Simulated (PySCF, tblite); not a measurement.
# C₄H₁₄B₂N₂Si: geometry, infrared bands and NMR shifts

Wanted: the infrared bands and NMR shifts of C₄H₁₄B₂N₂Si (`CB(C)[Si@@H]1NBCCN1`), by calculation.

Computed with tblite 0.8.0 and PySCF 2.14.0, with density-fitted response routines of our own, on a single molecule in the gas phase. Atoms count from 0, in the outputs and in this text.

## 1. The molecule as given

23 atoms, charge 0, multiplicity 1; geometry from: force field or distance geometry start.

Bonds of the start (Å): C0–B1 1.60, B1–C2 1.60, B1–Si3 1.94, Si3–N4 1.80, N4–B5 1.53, B5–C6 1.59, C6–C7 1.53, C7–N8 1.47, N8–Si3 1.81, C0–H9 1.11, C0–H10 1.12, C0–H11 1.10, C2–H12 1.12, C2–H13 1.11, C2–H14 1.10, Si3–H15 1.45, N4–H16 1.04, B5–H17 1.18, C6–H18 1.11, C6–H19 1.12, C7–H20 1.11, C7–H21 1.12, N8–H22 1.05.

## 2. Optimising the geometry with GFN2-xTB

What the job is given:

```
{"job": {"kind": "relax", "xc": "GFN2-xTB", "basis": "xTB"}, "charge": 0, "multiplicity": 1}
C      3.040600     1.079000     0.138500
B      1.938300    -0.043800    -0.125900
C      2.362600    -1.586300    -0.052600
Si     0.099200     0.451200    -0.503900
N     -0.576200     1.372300     0.887200
B     -2.094300     1.379900     0.701100
C     -2.871900     0.018200     0.414400
C     -2.319800    -0.664100    -0.844300
N     -0.902000    -1.036300    -0.728800
H      3.457000     0.956200     1.159300
H      2.567400     2.086200     0.059300
H      3.836700     0.989800    -0.613400
H      1.768400    -2.088100     0.752800
H      2.137500    -2.063600    -1.034300
H      3.433500    -1.673200     0.164900
H      0.052500     1.266800    -1.701500
H     -0.374300     0.825400     1.747200
H     -2.672700     2.402600     0.683600
H     -3.951700     0.243100     0.286100
H     -2.755800    -0.658100     1.299400
H     -2.917200    -1.588100    -1.023200
H     -2.480800    -0.013800    -1.736300
H     -0.782000    -1.628200     0.129100
```

Launch:

```console
> OMP_NUM_THREADS=1 python probes_run.py task.json out
```

One launch serves the whole session: the jobs run in the order shown.

Log:

```text
step      E/eV     max force
  0    -700.32772    2.026
  1    -700.56233    1.180
  2    -700.70454    0.897
  3    -700.73944    0.499
  4    -700.77032    0.310
  5    -700.78379    0.278
  6    -700.81141    0.322
  7    -700.82989    0.378
  8    -700.84705    0.240
  9    -700.85704    0.206
 10    -700.86696    0.201
 11    -700.87645    0.278
 12    -700.88573    0.272
 13    -700.89391    0.174
 14    -700.90085    0.195
 15    -700.90758    0.265
 16    -700.91578    0.306
 17    -700.92366    0.224
 18    -700.92903    0.143
 19    -700.93302    0.177
 20    -700.93752    0.223
 21    -700.94437    0.236
 22    -700.95302    0.517
 23    -700.96906    0.446
 24    -700.99615    0.793
 25    -701.02733    1.616
 26    -700.98990    2.243
 27    -701.10518    0.646
 28    -701.15164    1.314
 29    -701.20927    1.595
 30    -701.29235    0.649
 31    -701.32900    0.696
 32    -701.38117    0.624
 33    -701.41481    0.663
 34    -701.44896    0.661
 35    -701.46909    0.435
 36    -701.49359    0.423
 37    -701.51928    0.456
 38    -701.55358    0.404
 39    -701.58982    0.650
 40    -701.61954    0.623
 41    -701.65504    0.595
 42    -701.68368    0.525
 43    -701.71475    0.363
 44    -701.74003    0.335
 45    -701.75638    0.291
 46    -701.76694    0.303
 47    -701.77555    0.400
 48    -701.78777    0.283
 49    -701.80407    0.281
 50    -701.81217    0.277
 51    -701.81956    0.224
 52    -701.82541    0.144
 53    -701.83072    0.134
 54    -701.83406    0.118
 55    -701.83605    0.082
 56    -701.83748    0.073
 57    -701.83905    0.092
 58    -701.84086    0.133
 59    -701.84278    0.111
 60    -701.84447    0.085
 61    -701.84602    0.103
 62    -701.84775    0.131
 63    -701.84988    0.169
 64    -701.85190    0.122
 65    -701.85339    0.081
 66    -701.85444    0.069
 67    -701.85551    0.097
 68    -701.85658    0.104
 69    -701.85727    0.061
 70    -701.85758    0.035
 71    -701.85779    0.031
 72    -701.85805    0.044
 73    -701.85839    0.052
 74    -701.85878    0.045
 75    -701.85920    0.052
 76    -701.85970    0.056
 77    -701.86035    0.071
 78    -701.86112    0.076
 79    -701.86179    0.057
 80    -701.86220    0.042
 81    -701.86248    0.037
 82    -701.86278    0.033
 83    -701.86316    0.036
 84    -701.86361    0.040
 85    -701.86408    0.043
 86    -701.86457    0.047
 87    -701.86503    0.053
 88    -701.86539    0.051
 89    -701.86562    0.044
 90    -701.86583    0.035
 91    -701.86609    0.038
 92    -701.86641    0.037
 93    -701.86671    0.033
 94    -701.86692    0.030
 95    -701.86708    0.030
 96    -701.86726    0.038
 97    -701.86747    0.042
 98    -701.86766    0.034
 99    -701.86785    0.032
100    -701.86804    0.027
101    -701.86828    0.035
102    -701.86853    0.035
103    -701.86872    0.036
104    -701.86885    0.032
105    -701.86898    0.026
106    -701.86917    0.032
107    -701.86940    0.038
108    -701.86962    0.030
109    -701.86980    0.027
110    -701.86997    0.026
111    -701.87016    0.024
112    -701.87032    0.028
113    -701.87042    0.018
114    -701.87049    0.021
115    -701.87058    0.022
116    -701.87073    0.029
117    -701.87094    0.033
118    -701.87112    0.026
119    -701.87123    0.018
120    -701.87129    0.016
121    -701.87135    0.015
122    -701.87140    0.013
123    -701.87145    0.012
124    -701.87149    0.014
125    -701.87152    0.015
126    -701.87156    0.012
127    -701.87159    0.013
128    -701.87161    0.010
129    -701.87163    0.011
130    -701.87166    0.012
131    -701.87169    0.016
132    -701.87173    0.015
133    -701.87176    0.010
134    -701.87179    0.011
135    -701.87182    0.010
```

Hardware: 1 thread of Arm Neoverse N1, shared host.

Along the way: (not every step is listed)

```
step  energy from step 0 (eV)  largest force (eV/Å)
   0                   0.0000                2.0257
   1                  -0.2346                1.1796
   2                  -0.3768                0.8970
   3                  -0.4117                0.4994
   4                  -0.4426                0.3099
   5                  -0.4561                0.2783
   6                  -0.4837                0.3217
   7                  -0.5022                0.3783
   8                  -0.5193                0.2404
  20                  -0.6098                0.2230
  32                  -1.0534                0.6244
  44                  -1.4123                0.3352
  56                  -1.5098                0.0727
  68                  -1.5289                0.1036
  80                  -1.5345                0.0417
  92                  -1.5387                0.0374
 104                  -1.5411                0.0321
 116                  -1.5430                0.0289
 128                  -1.5439                0.0101
 130                  -1.5439                0.0122
 131                  -1.5440                0.0164
 132                  -1.5440                0.0151
 133                  -1.5440                0.0103
 134                  -1.5441                0.0108
 135                  -1.5441                0.0100
```

Close pairs (by a distance rule), those that changed most:

| bond | before (Å) | after (Å) | change (Å) |
| --- | --- | --- | --- |
| N4–B5 | 1.529 | 1.391 | -0.138 |
| Si3–N8 | 1.807 | 1.729 | -0.078 |
| N8–H22 | 1.049 | 1.009 | -0.040 |
| Si3–H15 | 1.450 | 1.488 | +0.039 |
| N4–H16 | 1.039 | 1.008 | -0.031 |
| Si3–N4 | 1.800 | 1.771 | -0.029 |
| C2–H12 | 1.120 | 1.091 | -0.029 |
| C0–H10 | 1.116 | 1.088 | -0.028 |

The final coordinates are the input of the step that follows.

## 3. Infrared spectrum with GFN2-xTB

What the job is given:

```
{"job": {"kind": "ir", "xc": "GFN2-xTB", "basis": "xTB"}, "charge": 0, "multiplicity": 1}
C      2.951931     1.021010     0.288740
B      1.901371    -0.102637    -0.044926
C      2.361380    -1.603752     0.085620
Si     0.116387     0.376670    -0.692687
N     -0.733638     1.447584     0.432182
B     -2.003235     1.215049     0.951393
C     -2.821394    -0.069246     0.481433
C     -2.379415    -0.624036    -0.876853
N     -0.967624    -0.949041    -0.930232
H      3.512046     0.813892     1.200232
H      2.545109     2.026818     0.364807
H      3.696641     1.041232    -0.509347
H      1.778844    -2.108641     0.857809
H      2.160555    -2.157013    -0.831775
H      3.412412    -1.740131     0.336389
H      0.056538     1.109403    -1.986847
H     -0.245137     2.275740     0.735843
H     -2.456706     1.956385     1.746478
H     -3.891700     0.144611     0.435969
H     -2.706711    -0.857654     1.233932
H     -2.958538    -1.516420    -1.140721
H     -2.558020     0.134624    -1.642579
H     -0.775847    -1.807462    -0.436011
```

Log:

```text
mode    cm-1     km/mol
  1     -65.1      1.45
  2       9.2      0.04
  3      57.3      0.04
  4      78.7      0.08
  5      83.4      5.30
  6     145.5      3.12
  7     202.7      0.65
  8     229.6      3.37
  9     243.7      0.99
 10     283.1      9.13
 11     316.1      9.29
 12     357.1     12.20
 13     406.2      1.23
 14     491.3     34.45
 15     525.8     32.27
 16     553.1     55.20
 17     619.9     26.67
 18     681.7     44.52
 19     683.7     29.77
 20     699.0    104.81
 21     718.8    220.86
 22     753.1     64.31
 23     806.6     38.94
 24     825.9     34.72
 25     827.7     86.27
 26     851.5     36.56
 27     854.3     54.77
 28     875.2      7.07
 29     970.1     51.26
 30    1015.3     31.81
 31    1046.1     38.21
 32    1102.7      8.35
 33    1112.7     74.50
 34    1132.6     83.84
 35    1146.6     57.40
 36    1205.8     10.11
 37    1235.1     56.53
 38    1301.5     33.44
 39    1330.5     16.93
 40    1358.0     61.92
 41    1374.9    413.94
 42    1379.6     30.70
 43    1385.8     10.54
 44    1480.3      2.15
 45    1483.6      3.25
 46    1485.3      2.68
 47    1490.9      0.74
 48    1492.2      2.08
 49    1497.3      1.53
 50    2051.6    404.81
 51    2556.5    262.85
 52    2905.2     90.72
 53    2925.2     44.06
 54    2961.8     66.56
 55    2972.4     80.03
 56    2982.6      6.91
 57    2987.4     33.68
 58    3007.1      7.09
 59    3010.9     50.76
 60    3018.0     36.99
 61    3030.5     35.69
 62    3438.0      7.56
 63    3449.4      6.56
```

Hardware: 1 thread of Arm Neoverse N1, shared host.

The strongest bands and the atoms that carry them (share of the mass-weighted mode):

```
cm⁻¹  km/mol                                  atoms
 699   104.8                      H15 58 %, N4 16 %
 719   220.9            Si3 35 %, N4 21 %, H15 18 %
 828    86.3  B1 23 %, H12 15 %, H11 12 %, H13 11 %
1133    83.8                       B1 54 %, C2 12 %
1375   413.9   B5 29 %, N4 19 %, H21 15 %, H22 13 %
2052   404.8                               H15 97 %
2556   262.9                               H17 92 %
2905    90.7                               H20 89 %
```

## 4. Nuclear shieldings: PBE0/pcSseg-1

Settings changed since step 3:

```diff
@@ -1,2 +1,2 @@
-{"job": {"kind": "ir", "xc": "GFN2-xTB", "basis": "xTB"}, "charge": 0, "multiplicity": 1}
+{"job": {"kind": "nmr", "xc": "PBE0", "basis": "pcSseg-1"}, "charge": 0, "multiplicity": 1}
 C      2.951931     1.021010     0.288740
```

Level: GIAO PBE0/pcSseg-1 NMR shielding, non-relativistic, gas phase.

Log:

```text
coarse grid: 18944 points
cycle   1  E = -608.9135008499  dE =  9.130e-01  |g| = 6.746e-01  |ddm| = 4.227e+00
cycle   2  E = -608.8655905958  dE =  4.791e-02  |g| = 8.283e-01  |ddm| = 1.421e+00
cycle   3  E = -609.0246681711  dE = -1.591e-01  |g| = 9.316e-02  |ddm| = 8.443e-01
cycle   4  E = -609.0263602186  dE = -1.692e-03  |g| = 3.570e-02  |ddm| = 1.098e-01
cycle   5  E = -609.0266531314  dE = -2.929e-04  |g| = 6.734e-03  |ddm| = 3.318e-02
cycle   6  E = -609.0266620307  dE = -8.899e-06  |g| = 2.748e-03  |ddm| = 8.717e-03
final grid: 176368 points
cycle   7  E = -609.0693277128  dE = -4.829e-05  |g| = 1.094e-02  |ddm| = 3.235e-02
cycle   8  E = -609.0693108943  dE =  1.682e-05  |g| = 1.399e-02  |ddm| = 2.330e-02
cycle   9  E = -609.0693568984  dE = -4.600e-05  |g| = 1.206e-03  |ddm| = 1.356e-02
cycle  10  E = -609.0693572141  dE = -3.157e-07  |g| = 2.709e-04  |ddm| = 1.318e-03
cycle  11  E = -609.0693572294  dE = -1.530e-08  |g| = 6.192e-05  |ddm| = 2.935e-04
cycle  12  E = -609.0693572300  dE = -6.914e-10  |g| = 3.129e-05  |ddm| = 7.988e-05
converged SCF energy = -609.0693572300

GIAO shielding tensors (ppm)
atom      isotropic    diamagn.    paramagn.     s11        s22        s33       span
  0 C      165.647     253.212     -87.565    135.929    177.097    183.913     47.984
  1 B       -4.177     197.384    -201.561    -77.377    -66.942    131.788    209.165
  2 C      166.181     254.457     -88.276    137.438    177.105    184.001     46.563
  3 Si     384.181     882.382    -498.201    337.966    382.970    431.607     93.641
  4 N      141.972     327.179    -185.207     37.497    154.507    233.913    196.416
  5 B       54.363     191.879    -137.516     13.258     34.255    115.577    102.319
  6 C      160.643     251.621     -90.978    137.800    167.929    176.201     38.402
  7 C      144.014     242.503     -98.489    121.545    145.692    164.805     43.260
  8 N      231.077     327.389     -96.311    212.144    228.791    252.297     40.153
  9 H       30.277      30.325      -0.048     26.701     29.254     34.877      8.175
 10 H       29.936      32.571      -2.635     25.975     29.953     33.880      7.905
 11 H       30.838      29.042       1.795     26.647     29.405     36.462      9.816
 12 H       30.662      33.212      -2.550     26.074     30.677     35.235      9.160
 13 H       30.288      31.966      -1.678     25.742     30.526     34.596      8.853
 14 H       30.212      30.265      -0.054     26.669     29.421     34.545      7.875
 15 H       26.031      30.434      -4.403     22.548     24.976     30.568      8.019
 16 H       27.641      32.550      -4.909     22.791     26.261     33.870     11.079
 17 H       26.155      29.481      -3.326     25.136     26.464     26.866      1.730
 18 H       30.620      28.940       1.680     26.189     28.182     37.489     11.300
 19 H       30.962      31.408      -0.447     27.579     29.770     35.536      7.957
 20 H       28.418      28.709      -0.292     22.249     27.928     35.076     12.827
 21 H       28.590      29.677      -1.086     24.194     28.039     33.539      9.345
 22 H       30.919      37.185      -6.266     22.563     30.009     40.186     17.624
```

Wall time 1.7 min (1 thread of Arm Neoverse N1, shared host); peak memory 1.1 GiB.

The references, computed at this level on geometries of the same kind, shield at (ppm): ¹H TMS 31.72, ¹³C TMS 186.9, ²⁹Si TMS 349.2, ¹⁵N NH3 267.7, ¹¹B BF3·OEt2 100.1. Their shielding less the atom's gives the shift. The references are single molecules in the gas phase, so shifts against H2O, NH3, PH3, H3PO4 or CFCl3 are not on the usual liquid scales and can be off by tens of ppm. Atoms listed in one row are averaged.

| atoms | environment | σ (ppm) | δ (ppm) | δ scaled to CDCl3 |
| --- | --- | --- | --- | --- |
| C7 | sp3 CH2 bonded to N | 144.0 | 42.9 | 40.0 |
| C6 | sp3 CH2 bonded to B | 160.6 | 26.3 | 23.7 |
| C0, C2 | methyl carbon bonded to B | 165.9 | 21.0 | 18.6 |
| H15 | hydrogen on a silicon bonded to B, 2 N, in a 6-membered ring | 26.03 | 5.69 | – |
| H17 | hydrogen on a boron bonded to C, N, in a 6-membered ring | 26.16 | 5.56 | – |
| H16 | hydrogen on a nitrogen bonded to B, Si, in a 6-membered ring | 27.64 | 4.08 | – |
| H20 | hydrogen on an sp3 CH2 bonded to N | 28.42 | 3.30 | 3.22 |
| H21 | hydrogen on an sp3 CH2 bonded to N | 28.59 | 3.13 | 3.05 |
| H9, H10, H11, H12, H13, H14 | hydrogen on a methyl carbon bonded to B | 30.37 | 1.35 | 1.38 |
| H18 | hydrogen on an sp3 CH2 bonded to B | 30.62 | 1.10 | 1.14 |
| H22 | hydrogen on a nitrogen bonded to C, Si, in a 6-membered ring | 30.92 | 0.80 | – |
| H19 | hydrogen on an sp3 CH2 bonded to B | 30.96 | 0.76 | 0.82 |
| B1 | boron bonded to 2 C, Si | -4.2 | 104.2 | – |
| B5 | boron bonded to C, N, H, in a 6-membered ring | 54.4 | 45.7 | – |
| Si3 | silicon bonded to B, 2 N, H, in a 6-membered ring | 384.2 | -35.0 | – |
| N4 | nitrogen bonded to B, Si, H, in a 6-membered ring | 142.0 | 125.8 | – |
| N8 | nitrogen bonded to C, Si, H, in a 6-membered ring | 231.1 | 36.7 | – |

The scaled column applies a straight-line fit of computed shieldings to shifts measured in CDCl3 (root-mean-square error 0.16 ppm for H, 1.9 ppm for C).

Charges from the same density, by scheme (e):

| atoms | Mulliken | IAO | Hirshfeld | ESP fit |
| --- | --- | --- | --- | --- |
| C0, C2 | -0.51 | -0.56 | -0.19 | -0.76 |
| B1 | 0.03 | 0.07 | 0.14 | 0.65 |
| Si3 | 0.96 | 0.99 | 0.35 | 0.30 |
| N4 | -0.67 | -0.64 | -0.27 | -0.53 |
| B5 | 0.32 | 0.12 | 0.13 | 0.32 |
| C6 | -0.45 | -0.43 | -0.15 | -0.21 |
| C7 | -0.04 | -0.13 | -0.02 | 0.21 |
| N8 | -0.66 | -0.67 | -0.25 | -0.82 |

Mayer bond orders: C0–B1 1.07, B1–C2 1.05, B1–Si3 0.91, Si3–N4 0.83, N4–B5 1.34, B5–C6 0.96, C6–C7 1.04, C7–N8 0.97, N8–Si3 1.02.

Ring of atoms Si3, N4, B5, C6, C7, N8: NICS(0) 0.3, NICS(1) -0.7, NICS(1)zz 4.2 ppm (means of both faces).

## 5. Results

| quantity | value |
| --- | --- |
| strongest single infrared mode (GFN2-xTB) | 1375 cm⁻¹, 414 km/mol |
| zero-point energy (GFN2-xTB) | 116.5 kcal/mol |
| ¹³C shifts against TMS (PBE0/pcSseg-1, means over atoms taken as alike) | 42.9, 26.3, 21.0 ppm |
| ¹H shifts against TMS (PBE0/pcSseg-1, means over atoms taken as alike) | 5.69, 5.56, 4.08, 3.30, 3.13, 1.35, 1.10, 0.80, 0.76 ppm |
| ¹¹B shifts against BF3·OEt2 (PBE0/pcSseg-1) | 104.2, 45.7 ppm |
| ²⁹Si shifts against TMS (PBE0/pcSseg-1) | -35.0 ppm |
| ¹⁵N shifts against NH3 (PBE0/pcSseg-1) | 125.8, 36.7 ppm |

In words: Relaxing lowered the energy by 1.544 eV in 135 steps; the close pair that moved most is N4–B5, from 1.529 to 1.391 Å. The lowest mode is imaginary (65i cm⁻¹), so the xTB geometry is not a minimum. The strongest single mode, at 1375 cm⁻¹, is spread over several atoms, B5, N4, H21, H22 among them. Unscaled tight-binding wavenumbers are off by several per cent, some by more. Its intensities can rank the bands wrongly. C7 (sp3 CH2 bonded to N) lies farthest downfield among carbon, at 42.9 ppm; pulled downfield by the heteroatom. At PBE0/pcSseg-1: The largest span, 209 ppm, is at B1, where the paramagnetic term is -202 ppm.
